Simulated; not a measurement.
This script for energies of removing a hydrogen of C2H7AlBF, SMILES [CH3][AlH][B](C)F with the DFT code, driven from Python holds a mistake.

`run_bde.py`:
```python
"""X-H bond energies of C2H7AlBF without relaxation."""

import dft as az

config = {
    "xc": "b3lyp",
}


def total_energy(molecule, charge=0, unpaired=0):
    calc = molecule.calculation().functional(config["xc"])
    if charge:
        calc = calc.charge(charge)
    if unpaired:
        calc = calc.spin("collinear", total=unpaired)
    return calc.run(threads=1).report["free_energy_ev"]

def without(molecule, index):
    rest = az.Crystal.molecule()
    for i, site in enumerate(molecule.cartesian_sites):
        if i != index:
            rest = rest.atom(site.symbol, site.position_ang)
    return rest


def main() -> None:
    geometry_ang = [
        ("C", (-1.8475, -0.5716, 0.7241)),
        ("Al", (-0.292, 0.5231, 1.2296)),
        ("B", (1.2956, 0.6115, -0.0652)),
        ("C", (1.3564, -0.1507, -1.4407)),
        ("F", (2.5009, 1.3647, 0.3002)),
        ("H", (-1.6085, -1.5716, 0.5607)),
        ("H", (-2.2868, -0.1175, -0.2275)),
        ("H", (-2.6195, -0.4416, 1.5088)),
        ("H", (-0.2457, 1.3163, 2.6689)),
        ("H", (2.235, -0.0004, -1.9633)),
        ("H", (0.4273, 0.2212, -2.0254)),
        ("H", (1.1618, -1.2386, -1.2363)),
    ]
    geometry = az.Crystal.molecule()
    for symbol, xyz in geometry_ang:
        geometry = geometry.atom(symbol, xyz)

    whole = total_energy(geometry, 0)
    hydrogen = total_energy(az.Crystal.molecule().atom("H", (0, 0, 0)), 0, 1)
    print(f"E(molecule) = {whole:.5f} eV, E(H) = {hydrogen:.5f} eV")
    for index in [7, 8, 11]:
        radical = total_energy(without(geometry, index), 0, 1)
        print(f"H{index}: homolysis {96.485332 * (radical + hydrogen - whole):.1f} kJ/mol")
        anion = total_energy(without(geometry, index), -1)
        print(f"H{index}: loss of a proton {96.485332 * (anion - whole):.1f} kJ/mol")


if __name__ == "__main__":
    main()
```

```console
$ python run_bde.py
Traceback (most recent call last):
  File "run_bde.py", line 56, in <module>
    main()
    ~~~~^^
  File "run_bde.py", line 45, in main
    whole = total_energy(geometry, 0)
  File "run_bde.py", line 16, in total_energy
    return calc.run(threads=1).report["free_energy_ev"]
           ~~~~~~~~^^^^^^^^^^^
  ...
dft.RefusalError: crystal.periodic: [false, false, false] — plane waves serve no molecule in free space; run it in a periodic box (the manual's SCF settings, § Molecules in a box). Leave crystal.periodic out and type crystal.lattice, kpoints, scf.occupations.method, an open shell's moments and, for an ion, output.charged_corrections. Or set basis.gaussian
```
(Library frames cut from the traceback.)

What is wrong, and how is it mended?

The fault: no basis is stated. The correction:

```diff
--- before
+++ after
@@ -5,2 +5,3 @@
 config = {
+    "basis_set": "6-31G*",
     "xc": "b3lyp",
@@ -10,3 +11,3 @@
 def total_energy(molecule, charge=0, unpaired=0):
-    calc = molecule.calculation().functional(config["xc"])
+    calc = molecule.calculation().basis(gaussian=config["basis_set"]).functional(config["xc"])
     if charge:
```

After the fix:

`python run_bde.py` gives:
```text
E(molecule) = -12178.98283 eV, E(H) = -13.61312 eV
H7: homolysis 471.9 kJ/mol
H7: loss of a proton 1766.4 kJ/mol
H8: homolysis 360.4 kJ/mol
H8: loss of a proton 1680.1 kJ/mol
H11: homolysis 467.9 kJ/mol
H11: loss of a proton 1635.5 kJ/mol
```

What to keep in mind:
- Total energies depend on the basis set; only differences at equal settings carry meaning.
- The geometry is a force-field or estimated start, not a minimum of this method, and the basis set is short of its limit. All parts are taken at fixed geometry, without zero-point energy.
- b3lyp holds the VWN-RPA fit, as in Gaussian; the form of ORCA and Turbomole is b3lyp5.
- Anions want diffuse functions, which this basis lacks.
- Timing: 42 s on 1 thread of Arm Neoverse V2, with other jobs on the host, peak memory 0.3 GiB.
